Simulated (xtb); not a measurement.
# GFN1-xTB run of CH6ClGaN2 (SMILES N[CH](N)[GaH][Cl])

Aim: an optimisation with harmonic vibrations of CH6ClGaN2. 

Program for the calculation: xtb 6.7.1.

4 further runs of the same task are left out: 4 set aside as unsound or not needed.

## (1) Starting point

CH6ClGaN2: 11 atoms, total charge 0, spin state singlet. SMILES: `N[CH](N)[GaH][Cl]`. All atoms were displaced at random from a relaxed shape. The run starts from this shape.

Bond lengths: N1–C2 1.351 Å, C2–N3 1.551 Å, C2–Ga4 2.055 Å, Ga4–Cl5 2.176 Å, N1–H6 1.075 Å, N1–H7 1.037 Å, C2–H8 1.127 Å, N3–H9 0.997 Å, N3–H10 0.992 Å, Ga4–H11 1.728 Å. Some angles: N1–C2–N3 108.7°, N1–C2–Ga4 136.4°, N3–C2–Ga4 86.4°, C2–Ga4–Cl5 128.6°, N1–C2–H8 109.3°, N3–C2–H8 113.0°, Ga4–C2–H8 100.9°, C2–N1–H6 117.0°, C2–N1–H7 106.6°, C2–N3–H9 106.2°.

## (2) An optimisation with harmonic vibrations at GFN1-xTB

Contents of struc.xyz:

```xyz
11
start
N      0.235590     0.853160     1.437390
C      0.078580     0.586290     0.122800
N      1.181740    -0.411430    -0.315900
Ga    -1.207400    -0.531540    -1.026200
Cl    -2.150970    -0.002380    -2.914360
H      0.113690     0.032200     2.120420
H     -0.424610     1.620160     1.664900
H      0.101710     1.550790    -0.459240
H      1.074780    -1.216060     0.262390
H      2.059030     0.037680    -0.202180
H     -1.053280    -2.232220    -0.763170
```

Launch:

```
$ xtb struc.xyz --gfn1 --ohess vtight -P 1 | tee run.log
```

Standard output:

```text
* xtb version 6.7.1
[...]
[WARNING] Please study the warnings concerning your input carefully
-1- prog_main_parseArguments: The use of '--gfn1' is discouraged, please use '--gfn 1' next time
########################################################################
[...]
          :  # basis functions                  44          :
[...]
          :  # electrons                        30          :
[...]
          :  Hamiltonian                  GFN1-xTB          :
[...]
          :  net charge                          0          :
          :  unpaired electrons                  0          :
[...]
   *** convergence criteria satisfied after 10 iterations ***
[...]
   *** GEOMETRY OPTIMIZATION CONVERGED AFTER 27 ITERATIONS ***
[...]
   *** convergence criteria satisfied after 3 iterations ***
[...]
         ::                     SUMMARY                     ::
         :::::::::::::::::::::::::::::::::::::::::::::::::::::
         :: total energy             -17.378507705305 Eh    ::
         :: gradient norm              0.000072216965 Eh/a0 ::
         :: HOMO-LUMO gap              4.377107959160 eV    ::
         ::.................................................::
         :: SCC energy               -17.498756106848 Eh    ::
         :: -> electrostatic           0.036157085045 Eh    ::
         :: repulsion energy           0.124081405918 Eh    ::
         :: dispersion energy         -0.003833004375 Eh    ::
         :: halogen bond corr.         0.000000000000 Eh    ::
         :: add. restraining           0.000000000000 Eh    ::
         :: total charge               0.000000000000 e     ::
         :::::::::::::::::::::::::::::::::::::::::::::::::::::
[...]
        15        2.0000           -0.3819859             -10.3944 (HOMO)
        16                         -0.2211301              -6.0173 (LUMO)
[...]
     #   Z sym  total        # sym  WBO       # sym  WBO       # sym  WBO
 ---------------------------------------------------------------------------
     1   7 N    3.004 --     2 C    0.996     6 H    0.958     7 H    0.951
     2   6 C    3.889 --     1 N    0.996     8 H    0.960     3 N    0.959
                             4 Ga   0.811
     3   7 N    3.130 --     2 C    0.959     9 H    0.950    10 H    0.944
                             4 Ga   0.241
     4  31 Ga   3.119 --     5 Cl   1.140    11 H    0.839     2 C    0.811
                             3 N    0.241
     5  17 Cl   1.267 --     4 Ga   1.140
     6   1 H    0.979 --     1 N    0.958
     7   1 H    0.973 --     1 N    0.951
     8   1 H    1.011 --     2 C    0.960
     9   1 H    0.971 --     3 N    0.950
    10   1 H    0.968 --     3 N    0.944
[...]
 projected vibrational frequencies (cm⁻¹)
eigval :       -0.00    -0.00    -0.00     0.00     0.00     0.00
eigval :       54.90    83.23   148.50   202.77   220.17   248.33
eigval :      346.02   387.22   426.67   541.51   598.47   901.64
eigval :      946.42  1016.45  1040.61  1076.31  1135.74  1275.35
eigval :     1334.94  1553.97  1555.57  1841.65  2924.74  3411.02
eigval :     3417.28  3471.08  3488.57
 reduced masses (amu)
   1: 43.95   2: 32.14   3: 36.13   4: 19.59   5: 32.51   6: 42.19   7: 22.92   8: 34.63
[...]
         ::                  THERMODYNAMIC                  ::
         :::::::::::::::::::::::::::::::::::::::::::::::::::::
         :: total free energy         -17.335420023813 Eh   ::
         ::.................................................::
         :: total energy              -17.378507705305 Eh   ::
         :: zero point energy           0.076658376052 Eh   ::
         :: G(RRHO) w/o ZPVE           -0.033570694560 Eh   ::
         :: G(RRHO) contrib.            0.043087681492 Eh   ::
         :::::::::::::::::::::::::::::::::::::::::::::::::::::
[...]
          | TOTAL ENERGY              -17.378507705305 Eh   |
          | TOTAL ENTHALPY            -17.292686476131 Eh   |
          | TOTAL FREE ENERGY         -17.335420023813 Eh   |
          | GRADIENT NORM               0.000072214924 Eh/α |
[...]
```

Standard error:

```text
normal termination of xtb
```

It also wrote vibspectrum:

```text
$vibrational spectrum
#  mode     symmetry     wave number   IR intensity    selection rules
#                         cm**(-1)      (km*mol⁻¹)        IR
     1                      -0.00         0.00000          -
     2                      -0.00         0.00000          -
     3                      -0.00         0.00000          -
     4                       0.00         0.00000          -
     5                       0.00         0.00000          -
     6                       0.00         0.00000          -
     7        a             54.90         2.35026         YES
     8        a             83.23         1.57102         YES
     9        a            148.50        47.70274         YES
    10        a            202.77        67.92791         YES
    11        a            220.17        32.46036         YES
    12        a            248.33        42.26888         YES
    13        a            346.02       176.81068         YES
    14        a            387.22        92.21324         YES
    15        a            426.67        11.81219         YES
    16        a            541.51       212.89999         YES
    17        a            598.47       151.67427         YES
    18        a            901.64       236.48496         YES
    19        a            946.42       232.21293         YES
    20        a           1016.45       161.81716         YES
    21        a           1040.61        70.63645         YES
    22        a           1076.31        32.25700         YES
    23        a           1135.74       234.45766         YES
    24        a           1275.35        40.58883         YES
    25        a           1334.94        13.02792         YES
    26        a           1553.97        73.61887         YES
    27        a           1555.57       104.84011         YES
    28        a           1841.65       712.75235         YES
    29        a           2924.74        53.98107         YES
    30        a           3411.02         4.78854         YES
    31        a           3417.28         6.40070         YES
    32        a           3471.08         2.45083         YES
    33        a           3488.57         4.38095         YES
$end
```

It also wrote xtbopt.xyz:

```text
11
 energy: -17.378507705305 gnorm: 0.000072216965 xtb: 6.7.1
N            0.21800513401805        0.71587735573986        1.52614597582341
C            0.00946249476061        0.55424181696347        0.09665792209048
N            1.11686375257984       -0.24461505695630       -0.47969439510920
Ga          -1.23283149558070       -0.70696267455247       -0.83366724884135
Cl          -1.81012215621290       -0.03692018318359       -2.83738080200662
H            0.01839735445711       -0.15292665510422        2.00791017554941
H           -0.42663657606642        1.41841632685032        1.87038210664045
H            0.05240993753800        1.55432566216159       -0.36113237180738
H            1.39967462939969       -0.91798813748836        0.22384315507389
H            1.91501762644454        0.36106995483906       -0.63328846014163
H           -1.25137945578603       -2.25786858333268       -0.65292658849747
```

Wall time 1.3 s (1 thread of Intel Xeon at 2.70GHz, shared host).

## (3) Results

Level: GFN1-xTB.

```
                   quantity          value
    total energy at the end   -17.37851 Eh
              dipole moment         5.48 D
                HOMO energy      -10.39 eV
                LUMO energy       -6.02 eV
              HOMO–LUMO gap        4.38 eV
          dispersion energy  -10.06 kJ/mol
 lowest harmonic wavenumber        55 cm⁻¹
highest harmonic wavenumber      3489 cm⁻¹
          zero-point energy   201.3 kJ/mol
```

In words: At the final geometry: Bond lengths: N1–C2 1.454 Å, C2–N3 1.482 Å, C2–Ga4 2.000 Å, Ga4–Cl5 2.190 Å, N1–H6 1.013 Å, N1–H7 1.014 Å, C2–H8 1.101 Å, N3–H9 1.014 Å, N3–H10 1.014 Å, Ga4–H11 1.562 Å. Some angles: N1–C2–N3 109.6°, N1–C2–Ga4 128.1°, N3–C2–Ga4 86.8°, C2–Ga4–Cl5 113.4°, N1–C2–H8 107.6°, N3–C2–H8 107.4°, Ga4–C2–H8 113.8°, C2–N1–H6 110.1°, C2–N1–H7 108.6°, C2–N3–H9 107.2°. All 27 modes are real, so the shape is a minimum at this level.
